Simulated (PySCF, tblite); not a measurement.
# CoCl₃ (quintet): changes of charge, part 2 of 4

tblite 0.8.0 and PySCF 2.14.0. Atoms count from 0. The steps go on from the part before.

## (11) Single point (CoCl₃+ (quartet)): BP86-D3(BJ)/ma-def2-SVP

Geometry: BP86-D3(BJ)/def2-SVP.

The job: settings as JSON, then the geometry in Å.

```
{"job": {"kind": "sp", "xc": "BP86", "basis": "ma-def2-SVP", "d3": "d3bj", "grid": 2}, "charge": 1, "multiplicity": 4}
Co    -0.131692     0.010668    -0.023968
Cl     1.910088    -0.026214    -0.020253
Cl    -0.851850     1.934901    -0.024390
Cl    -0.890663    -1.897896    -0.025530
```

Log:

```text
coarse grid: 26512 points
cycle   1  E = -2742.1298325526  dE =  2.035e+01  |g| = 4.010e+00  |ddm| = 2.701e+01
cycle   2  E = -2709.3360678988  dE =  3.279e+01  |g| = 5.952e+00  |ddm| = 3.161e+01
cycle   3  E = -2754.9946748773  dE = -4.566e+01  |g| = 3.626e+00  |ddm| = 1.654e+01
cycle   4  E = -2759.6968246147  dE = -4.702e+00  |g| = 1.965e+00  |ddm| = 3.522e+00
cycle   5  E = -2758.4323718015  dE =  1.264e+00  |g| = 2.589e+00  |ddm| = 4.766e+00
cycle   6  E = -2762.3487445056  dE = -3.916e+00  |g| = 8.295e-01  |ddm| = 3.847e+00
cycle   7  E = -2761.3405569825  dE =  1.008e+00  |g| = 1.447e+00  |ddm| = 2.109e+00
cycle   8  E = -2762.6311456065  dE = -1.291e+00  |g| = 6.974e-01  |ddm| = 1.920e+00
cycle   9  E = -2762.7152395145  dE = -8.409e-02  |g| = 5.276e-01  |ddm| = 1.201e+00
cycle  10  E = -2762.8135130036  dE = -9.827e-02  |g| = 1.967e-01  |ddm| = 8.234e-01
cycle  11  E = -2762.7402867982  dE =  7.323e-02  |g| = 3.672e-01  |ddm| = 1.247e+00
cycle  12  E = -2762.8172377642  dE = -7.695e-02  |g| = 2.318e-01  |ddm| = 4.290e-01
cycle  13  E = -2762.8211003403  dE = -3.863e-03  |g| = 2.105e-01  |ddm| = 2.018e-01
cycle  14  E = -2762.8392040041  dE = -1.810e-02  |g| = 1.676e-01  |ddm| = 4.602e-01
cycle  15  E = -2762.8440651841  dE = -4.861e-03  |g| = 1.276e-01  |ddm| = 4.945e-02
cycle  16  E = -2762.8463582293  dE = -2.293e-03  |g| = 1.763e-01  |ddm| = 4.366e-01
cycle  17  E = -2762.8474114119  dE = -1.053e-03  |g| = 1.791e-01  |ddm| = 1.139e-01
cycle  18  E = -2762.8498755866  dE = -2.464e-03  |g| = 1.528e-01  |ddm| = 8.157e-02
cycle  19  E = -2762.8591070640  dE = -9.231e-03  |g| = 6.873e-02  |ddm| = 2.996e-01
cycle  20  E = -2762.8598235598  dE = -7.165e-04  |g| = 8.796e-02  |ddm| = 1.257e-01
cycle  21  E = -2762.8613107212  dE = -1.487e-03  |g| = 7.555e-02  |ddm| = 6.508e-02
cycle  22  E = -2762.8622870743  dE = -9.764e-04  |g| = 6.514e-02  |ddm| = 5.604e-02
cycle  23  E = -2762.8646630526  dE = -2.376e-03  |g| = 3.487e-02  |ddm| = 1.679e-01
cycle  24  E = -2762.8655470618  dE = -8.840e-04  |g| = 3.601e-02  |ddm| = 2.519e-01
cycle  25  E = -2762.8658894452  dE = -3.424e-04  |g| = 1.942e-02  |ddm| = 2.260e-02
cycle  26  E = -2762.8660353834  dE = -1.459e-04  |g| = 2.983e-03  |ddm| = 3.410e-02
cycle  27  E = -2762.8660518519  dE = -1.647e-05  |g| = 2.344e-03  |ddm| = 2.010e-02
cycle  28  E = -2762.8660633134  dE = -1.146e-05  |g| = 2.459e-03  |ddm| = 2.141e-02
cycle  29  E = -2762.8660675219  dE = -4.208e-06  |g| = 1.384e-03  |ddm| = 1.413e-02
final grid: 48528 points
cycle  30  E = -2762.8659526585  dE =  6.760e-05  |g| = 1.210e-02  |ddm| = 1.276e-02
cycle  31  E = -2762.8584184507  dE =  7.534e-03  |g| = 1.449e-01  |ddm| = 1.035e-01
cycle  32  E = -2762.8657606132  dE = -7.342e-03  |g| = 1.958e-02  |ddm| = 8.364e-02
cycle  33  E = -2762.8660175345  dE = -2.569e-04  |g| = 2.531e-03  |ddm| = 2.529e-02
cycle  34  E = -2762.8660212942  dE = -3.760e-06  |g| = 9.832e-04  |ddm| = 3.948e-03
cycle  35  E = -2762.8660218760  dE = -5.818e-07  |g| = 1.049e-04  |ddm| = 1.181e-03
cycle  36  E = -2762.8660218923  dE = -1.631e-08  |g| = 4.173e-05  |ddm| = 4.743e-04
cycle  37  E = -2762.8660219019  dE = -9.624e-09  |g| = 6.666e-05  |ddm| = 1.009e-03
converged SCF energy = -2762.8660219019
```

Run time: 3 min. Hardware: 1 thread of Arm Neoverse N1, shared host.

## (12) Single point (CoCl₃ (quintet)): BP86-D3(BJ)/ma-def2-SVP in N,N-dimethylformamide

Geometry: BP86-D3(BJ)/def2-SVP.

The job: settings as JSON, then the geometry in Å.

```
{"job": {"kind": "sp", "xc": "BP86", "basis": "ma-def2-SVP", "d3": "d3bj", "grid": 2, "solvent": "N,N-dimethylformamide"}, "charge": 0, "multiplicity": 5}
Co    -0.005486    -0.000073    -0.010111
Cl     2.110374    -0.075311     0.002258
Cl    -0.965227     1.888175     0.008576
Cl    -1.122153    -1.800937    -0.049282
```

Log:

```text
final grid: 48528 points
cycle   1  E = -2763.2505787187  dE =  2.967e-03  |g| = 8.799e-02  |ddm| = 1.100e-01
cycle   2  E = -2762.7760842467  dE =  4.745e-01  |g| = 1.194e+00  |ddm| = 7.105e-01
cycle   3  E = -2763.2512271724  dE = -4.751e-01  |g| = 8.006e-02  |ddm| = 5.995e-01
cycle   4  E = -2763.2537279464  dE = -2.501e-03  |g| = 6.944e-03  |ddm| = 5.211e-02
cycle   5  E = -2763.2537417871  dE = -1.384e-05  |g| = 2.916e-03  |ddm| = 2.802e-03
cycle   6  E = -2763.2537448580  dE = -3.071e-06  |g| = 7.146e-04  |ddm| = 1.606e-03
cycle   7  E = -2763.2537450829  dE = -2.249e-07  |g| = 1.004e-04  |ddm| = 6.830e-04
cycle   8  E = -2763.2537450887  dE = -5.813e-09  |g| = 7.235e-06  |ddm| = 1.453e-04
converged SCF energy = -2763.2537450887
```

Run time: 4.8 s. Hardware: 1 thread of Arm Neoverse N1, shared host.

## (13) Single point (CoCl3+ (quartet)): BP86-D3(BJ)/ma-def2-SVP in N,N-dimethylformamide

Geometry: BP86-D3(BJ)/def2-SVP.

The job: settings as JSON, then the geometry in Å.

```
{"job": {"kind": "sp", "xc": "BP86", "basis": "ma-def2-SVP", "d3": "d3bj", "grid": 2, "solvent": "N,N-dimethylformamide"}, "charge": 1, "multiplicity": 4}
Co    -0.131692     0.010668    -0.023968
Cl     1.910088    -0.026214    -0.020253
Cl    -0.851850     1.934901    -0.024390
Cl    -0.890663    -1.897896    -0.025530
```

Log:

```text
final grid: 48528 points
cycle   1  E = -2762.9389044170  dE =  1.235e-02  |g| = 1.905e-01  |ddm| = 1.698e-01
cycle   2  E = -2761.2450492139  dE =  1.694e+00  |g| = 2.182e+00  |ddm| = 1.303e+00
cycle   3  E = -2762.9490184576  dE = -1.704e+00  |g| = 8.505e-02  |ddm| = 1.149e+00
cycle   4  E = -2762.9513564814  dE = -2.338e-03  |g| = 2.726e-02  |ddm| = 9.748e-02
cycle   5  E = -2762.9517216330  dE = -3.652e-04  |g| = 1.230e-02  |ddm| = 4.673e-02
cycle   6  E = -2762.9518143410  dE = -9.271e-05  |g| = 2.932e-03  |ddm| = 1.749e-02
cycle   7  E = -2762.9518150665  dE = -7.256e-07  |g| = 2.291e-03  |ddm| = 3.030e-03
cycle   8  E = -2762.9518166562  dE = -1.590e-06  |g| = 1.439e-03  |ddm| = 2.276e-03
cycle   9  E = -2762.9518173198  dE = -6.636e-07  |g| = 3.742e-04  |ddm| = 7.540e-04
cycle  10  E = -2762.9518173660  dE = -4.628e-08  |g| = 9.468e-05  |ddm| = 3.615e-04
cycle  11  E = -2762.9518173689  dE = -2.836e-09  |g| = 3.326e-05  |ddm| = 7.950e-05
converged SCF energy = -2762.9518173689
```

It took 6.1 s on 1 thread of Arm Neoverse N1, shared host.

## (14) Single point (CoCl3+ (sextet)): BP86-D3(BJ)/ma-def2-SVP

Geometry: BP86-D3(BJ)/def2-SVP, that of another charge or spin state.

The job: settings as JSON, then the geometry in Å.

```
{"job": {"kind": "sp", "xc": "BP86", "basis": "ma-def2-SVP", "d3": "d3bj", "grid": 2}, "charge": 1, "multiplicity": 6}
Co    -0.005486    -0.000073    -0.010111
Cl     2.110374    -0.075311     0.002258
Cl    -0.965227     1.888175     0.008576
Cl    -1.122153    -1.800937    -0.049282
```

Log:

```text
coarse grid: 26512 points
cycle   1  E = -2742.3373655887  dE =  2.005e+01  |g| = 3.907e+00  |ddm| = 2.422e+01
cycle   2  E = -2710.9226455376  dE =  3.141e+01  |g| = 5.590e+00  |ddm| = 2.842e+01
cycle   3  E = -2756.1640011958  dE = -4.524e+01  |g| = 3.473e+00  |ddm| = 1.532e+01
cycle   4  E = -2762.1693606693  dE = -6.005e+00  |g| = 9.222e-01  |ddm| = 2.837e+00
cycle   5  E = -2759.0015716204  dE =  3.168e+00  |g| = 2.522e+00  |ddm| = 3.623e+00
cycle   6  E = -2762.4196452759  dE = -3.418e+00  |g| = 7.600e-01  |ddm| = 2.625e+00
cycle   7  E = -2762.5666471421  dE = -1.470e-01  |g| = 8.831e-01  |ddm| = 1.251e+00
cycle   8  E = -2762.6276875049  dE = -6.104e-02  |g| = 7.865e-01  |ddm| = 3.312e-01
cycle   9  E = -2762.6387465387  dE = -1.106e-02  |g| = 7.665e-01  |ddm| = 2.612e-01
cycle  10  E = -2762.8471041170  dE = -2.084e-01  |g| = 1.549e-01  |ddm| = 4.417e-01
cycle  11  E = -2762.8476718045  dE = -5.677e-04  |g| = 1.690e-01  |ddm| = 2.046e-01
cycle  12  E = -2762.8513451758  dE = -3.673e-03  |g| = 1.399e-01  |ddm| = 9.705e-02
cycle  13  E = -2762.8559460098  dE = -4.601e-03  |g| = 8.606e-02  |ddm| = 5.003e-02
cycle  14  E = -2762.8581797814  dE = -2.234e-03  |g| = 3.412e-02  |ddm| = 3.529e-02
cycle  15  E = -2762.8585791050  dE = -3.993e-04  |g| = 3.910e-03  |ddm| = 2.035e-02
cycle  16  E = -2762.8585898194  dE = -1.071e-05  |g| = 1.307e-03  |ddm| = 5.118e-03
cycle  17  E = -2762.8585905127  dE = -6.933e-07  |g| = 3.501e-04  |ddm| = 1.309e-03
final grid: 48528 points
cycle  18  E = -2762.8585282673  dE =  7.098e-06  |g| = 4.491e-03  |ddm| = 3.438e-03
cycle  19  E = -2762.8571543866  dE =  1.374e-03  |g| = 6.290e-02  |ddm| = 3.713e-02
cycle  20  E = -2762.8585247985  dE = -1.370e-03  |g| = 3.547e-03  |ddm| = 3.393e-02
cycle  21  E = -2762.8585355161  dE = -1.072e-05  |g| = 6.178e-05  |ddm| = 5.274e-03
cycle  22  E = -2762.8585355169  dE = -8.367e-10  |g| = 3.925e-05  |ddm| = 8.953e-05
converged SCF energy = -2762.8585355169
```

It took 2.2 min on 1 thread of Arm Neoverse N1, shared host.

## (15) Optimising the geometry with GFN2-xTB

This step treats CoCl₃+ (sextet).

The job: settings as JSON, then the geometry in Å.

```
{"job": {"kind": "relax", "xc": "GFN2-xTB", "basis": "xTB"}, "charge": 1, "multiplicity": 6}
Co     0.010800    -0.006200    -0.015400
Cl     2.099600    -0.066700    -0.020800
Cl    -0.947800     1.880600     0.011800
Cl    -1.124600    -1.786300    -0.069900
```

Log:

```text
step      E/eV     max force
  0    -455.71653    0.300
  1    -455.71950    0.264
  2    -455.72882    0.037
  3    -455.72893    0.016
  4    -455.72894    0.015
  5    -455.72899    0.019
  6    -455.72901    0.022
  7    -455.72905    0.025
  8    -455.72910    0.028
  9    -455.72918    0.025
 10    -455.72922    0.011
 11    -455.72923    0.002
```

The steps of the relaxation:

```tsv
step	energy from step 0 (eV)	largest force (eV/Å)
0	0.0000	0.2996
1	-0.0030	0.2641
2	-0.0123	0.0375
3	-0.0124	0.0158
4	-0.0124	0.0149
5	-0.0125	0.0193
6	-0.0125	0.0220
7	-0.0125	0.0250
8	-0.0126	0.0282
9	-0.0127	0.0248
10	-0.0127	0.0114
11	-0.0127	0.0024
```

Close pairs (by a distance rule), those that changed most:

```tsv
bond	before (Å)	after (Å)	change (Å)
Co0–Cl2	2.117	2.078	-0.039
Co0–Cl3	2.112	2.078	-0.034
Co0–Cl1	2.090	2.078	-0.012
```

The final coordinates are the input of the step that follows.

## (16) Infrared spectrum with GFN2-xTB

The job: settings as JSON, then the geometry in Å.

```
{"job": {"kind": "ir", "xc": "GFN2-xTB", "basis": "xTB"}, "charge": 1, "multiplicity": 6}
Co     0.009924     0.005610    -0.021527
Cl     2.085546    -0.083124    -0.019059
Cl    -0.953288     1.846532     0.013146
Cl    -1.104205    -1.747618    -0.066827
```

Log:

```text
mode    cm-1     km/mol
  1      48.7      4.64
  2      67.5      0.15
  3      67.5      0.16
  4     274.1      0.10
  5     274.4      0.11
  6     277.7      0.00
ZPE 6.041  H(298)-E 25.908  G(298)-E -79.915 kJ/mol  S 354.93 J/(mol K)
```

The strongest bands and the atoms that carry them (share of the mass-weighted mode):

```tsv
cm⁻¹	km/mol	atoms
49	4.6	Co0 64 %, Cl1 12 %, Cl2 12 %, Cl3 12 %
68	0.2	Cl2 41 %, Cl3 30 %, Co0 20 %
68	0.1	Cl1 44 %, Cl3 23 %, Co0 20 %, Cl2 13 %
274	0.1	Co0 44 %, Cl2 33 %, Cl3 23 %
274	0.1	Co0 44 %, Cl1 35 %, Cl3 13 %
```

## (17) Geometry optimisation at BP86-D3(BJ)/def2-SVP

This step treats CoCl₃+ (sextet).

The job: settings as JSON, then the geometry in Å.

```
{"job": {"xc": "BP86", "basis": "def2-SVP", "d3": "d3bj", "grid": 1, "kind": "geom"}, "charge": 1, "multiplicity": 6}
Co     0.009924     0.005610    -0.021527
Cl     2.085546    -0.083124    -0.019059
Cl    -0.953288     1.846532     0.013146
Cl    -1.104205    -1.747618    -0.066827
```

Log:

```text
step   0  E = -2762.84494732  max force = 0.011661
step   1  E = -2762.84552856  max force = 0.006494
step   2  E = -2762.84604866  max force = 0.002316
step   3  E = -2762.84595811  max force = 0.003784
step   4  E = -2762.84610986  max force = 0.001407
step   5  E = -2762.84616489  max force = 0.001748
step   6  E = -2762.84628586  max force = 0.002894
step   7  E = -2762.84653094  max force = 0.001793
step   8  E = -2762.84684965  max force = 0.001995
step   9  E = -2762.84693858  max force = 0.002182
step  10  E = -2762.84695503  max force = 0.002904
step  11  E = -2762.84693273  max force = 0.002686
step  12  E = -2762.84696729  max force = 0.002207
step  13  E = -2762.84700534  max force = 0.001566
step  14  E = -2762.84702321  max force = 0.000636
step  15  E = -2762.84703012  max force = 0.000613
step  16  E = -2762.84702601  max force = 0.000578
step  17  E = -2762.84702762  max force = 0.000591
optimisation converged
```

Run time: 3.6 min. Hardware: 1 thread of Arm Neoverse N1, shared host.

Relaxation path: (the energy doesn't fall at every step)

```tsv
step	energy from step 0 (eV)	largest force component (eV/Å)
0	0.0000	0.5996
1	-0.0158	0.3339
2	-0.0300	0.1191
3	-0.0275	0.1946
4	-0.0316	0.0724
5	-0.0331	0.0899
6	-0.0364	0.1488
7	-0.0431	0.0922
8	-0.0518	0.1026
9	-0.0542	0.1122
10	-0.0546	0.1493
11	-0.0540	0.1381
12	-0.0550	0.1135
13	-0.0560	0.0805
14	-0.0565	0.0327
15	-0.0567	0.0315
16	-0.0566	0.0297
17	-0.0566	0.0304
```

Close pairs (by a distance rule), those that changed most:

```tsv
bond	before (Å)	after (Å)	change (Å)
Co0–Cl2	2.078	2.112	+0.034
Co0–Cl1	2.078	2.110	+0.033
Co0–Cl3	2.078	2.109	+0.031
```

The final coordinates are the input of the step that follows.

```tsv
at the end point	value
point group (found at 0.08 Å tolerance)	C3v
rotational constants (GHz, main isotopes)	2.215, 2.157, 1.123
⟨S²⟩	8.754
```

## (18) Single point (CoCl3 (quintet)): BP86-D3(BJ)/ma-def2-SVP

Geometry: BP86-D3(BJ)/def2-SVP, that of another charge or spin state.

The job: settings as JSON, then the geometry in Å.

```
{"job": {"kind": "sp", "xc": "BP86", "basis": "ma-def2-SVP", "d3": "d3bj", "grid": 2}, "charge": 0, "multiplicity": 5}
Co    -0.004231     0.019272     0.279189
Cl     2.073944    -0.170120    -0.034360
Cl    -0.891221     1.877003    -0.193900
Cl    -1.141941    -1.705282    -0.144292
```

Log:

```text
coarse grid: 26512 points
cycle   1  E = -2742.6735756238  dE =  1.973e+01  |g| = 3.921e+00  |ddm| = 3.057e+01
cycle   2  E = -2707.0992534506  dE =  3.557e+01  |g| = 5.819e+00  |ddm| = 3.418e+01
cycle   3  E = -2756.2453460288  dE = -4.915e+01  |g| = 3.521e+00  |ddm| = 1.569e+01
cycle   4  E = -2763.1210210976  dE = -6.876e+00  |g| = 4.796e-01  |ddm| = 2.929e+00
cycle   5  E = -2762.9424016308  dE =  1.786e-01  |g| = 8.237e-01  |ddm| = 1.747e+00
cycle   6  E = -2763.0539599919  dE = -1.116e-01  |g| = 7.088e-01  |ddm| = 6.996e-01
cycle   7  E = -2763.0284749496  dE =  2.549e-02  |g| = 7.443e-01  |ddm| = 1.449e-01
cycle   8  E = -2762.8770438141  dE =  1.514e-01  |g| = 9.729e-01  |ddm| = 3.864e-01
cycle   9  E = -2763.1097762163  dE = -2.327e-01  |g| = 6.018e-01  |ddm| = 7.469e-01
cycle  10  E = -2763.1755518652  dE = -6.578e-02  |g| = 4.453e-01  |ddm| = 1.684e-01
cycle  11  E = -2763.1563802672  dE =  1.917e-02  |g| = 4.687e-01  |ddm| = 2.281e-01
cycle  12  E = -2763.2464332870  dE = -9.005e-02  |g| = 4.719e-02  |ddm| = 3.675e-01
cycle  13  E = -2763.2465911480  dE = -1.579e-04  |g| = 3.139e-02  |ddm| = 8.919e-02
cycle  14  E = -2763.2470223161  dE = -4.312e-04  |g| = 2.767e-02  |ddm| = 6.979e-02
cycle  15  E = -2763.2473751843  dE = -3.529e-04  |g| = 2.536e-03  |ddm| = 2.956e-02
cycle  16  E = -2763.2473915643  dE = -1.638e-05  |g| = 1.774e-03  |ddm| = 2.328e-02
cycle  17  E = -2763.2473955726  dE = -4.008e-06  |g| = 1.609e-03  |ddm| = 1.206e-02
final grid: 48528 points
cycle  18  E = -2763.2473428309  dE =  1.821e-05  |g| = 5.102e-03  |ddm| = 1.113e-02
cycle  19  E = -2763.2471141062  dE =  2.287e-04  |g| = 1.766e-02  |ddm| = 3.677e-02
cycle  20  E = -2763.2473593319  dE = -2.452e-04  |g| = 3.788e-03  |ddm| = 2.779e-02
cycle  21  E = -2763.2473646163  dE = -5.284e-06  |g| = 2.247e-04  |ddm| = 2.439e-03
cycle  22  E = -2763.2473647280  dE = -1.117e-07  |g| = 3.281e-04  |ddm| = 2.296e-03
cycle  23  E = -2763.2473648494  dE = -1.214e-07  |g| = 2.242e-04  |ddm| = 2.042e-03
cycle  24  E = -2763.2473649018  dE = -5.239e-08  |g| = 2.282e-05  |ddm| = 1.376e-03
cycle  25  E = -2763.2473649022  dE = -3.906e-10  |g| = 1.927e-05  |ddm| = 1.713e-04
converged SCF energy = -2763.2473649022
```

Wall time 2.4 min (1 thread of Arm Neoverse N1, shared host).

## (19) Single point (CoCl3+ (sextet)): BP86-D3(BJ)/ma-def2-SVP

Geometry: BP86-D3(BJ)/def2-SVP.

The job: settings as JSON, then the geometry in Å.

```
{"job": {"kind": "sp", "xc": "BP86", "basis": "ma-def2-SVP", "d3": "d3bj", "grid": 2}, "charge": 1, "multiplicity": 6}
Co    -0.004231     0.019272     0.279189
Cl     2.073944    -0.170120    -0.034360
Cl    -0.891221     1.877003    -0.193900
Cl    -1.141941    -1.705282    -0.144292
```

Log:

```text
coarse grid: 26512 points
cycle   1  E = -2742.3122189589  dE =  2.009e+01  |g| = 3.917e+00  |ddm| = 3.054e+01
cycle   2  E = -2710.8465826968  dE =  3.147e+01  |g| = 5.653e+00  |ddm| = 3.414e+01
cycle   3  E = -2756.0340741623  dE = -4.519e+01  |g| = 3.499e+00  |ddm| = 1.561e+01
cycle   4  E = -2761.8785307861  dE = -5.844e+00  |g| = 1.299e+00  |ddm| = 2.671e+00
cycle   5  E = -2758.7702921722  dE =  3.108e+00  |g| = 2.647e+00  |ddm| = 3.086e+00
cycle   6  E = -2761.5185100758  dE = -2.748e+00  |g| = 1.652e+00  |ddm| = 2.026e+00
cycle   7  E = -2762.5498158880  dE = -1.031e+00  |g| = 6.384e-01  |ddm| = 1.228e+00
cycle   8  E = -2762.7561412144  dE = -2.063e-01  |g| = 4.298e-01  |ddm| = 1.290e+00
cycle   9  E = -2762.7428050592  dE =  1.334e-02  |g| = 3.973e-01  |ddm| = 9.462e-01
cycle  10  E = -2762.8511978621  dE = -1.084e-01  |g| = 1.095e-01  |ddm| = 6.756e-01
cycle  11  E = -2762.8503352979  dE =  8.626e-04  |g| = 1.541e-01  |ddm| = 2.271e-01
cycle  12  E = -2762.8587120800  dE = -8.377e-03  |g| = 5.000e-02  |ddm| = 1.214e-01
cycle  13  E = -2762.8597104352  dE = -9.984e-04  |g| = 9.371e-03  |ddm| = 4.561e-02
cycle  14  E = -2762.8597585665  dE = -4.813e-05  |g| = 2.105e-03  |ddm| = 1.192e-02
cycle  15  E = -2762.8597620801  dE = -3.514e-06  |g| = 8.113e-04  |ddm| = 4.029e-03
final grid: 48528 points
cycle  16  E = -2762.8596651711  dE =  5.469e-05  |g| = 1.265e-02  |ddm| = 7.828e-03
cycle  17  E = -2762.8444396487  dE =  1.523e-02  |g| = 2.156e-01  |ddm| = 1.241e-01
cycle  18  E = -2762.8597140431  dE = -1.527e-02  |g| = 3.340e-03  |ddm| = 1.155e-01
cycle  19  E = -2762.8597186898  dE = -4.647e-06  |g| = 1.969e-03  |ddm| = 4.518e-03
cycle  20  E = -2762.8597202184  dE = -1.529e-06  |g| = 1.207e-04  |ddm| = 1.629e-03
cycle  21  E = -2762.8597202237  dE = -5.385e-09  |g| = 2.355e-05  |ddm| = 1.396e-04
converged SCF energy = -2762.8597202237
```

Run time: 2.5 min. Hardware: 1 thread of Arm Neoverse N1, shared host.

(Continued in part 3 of 4.)
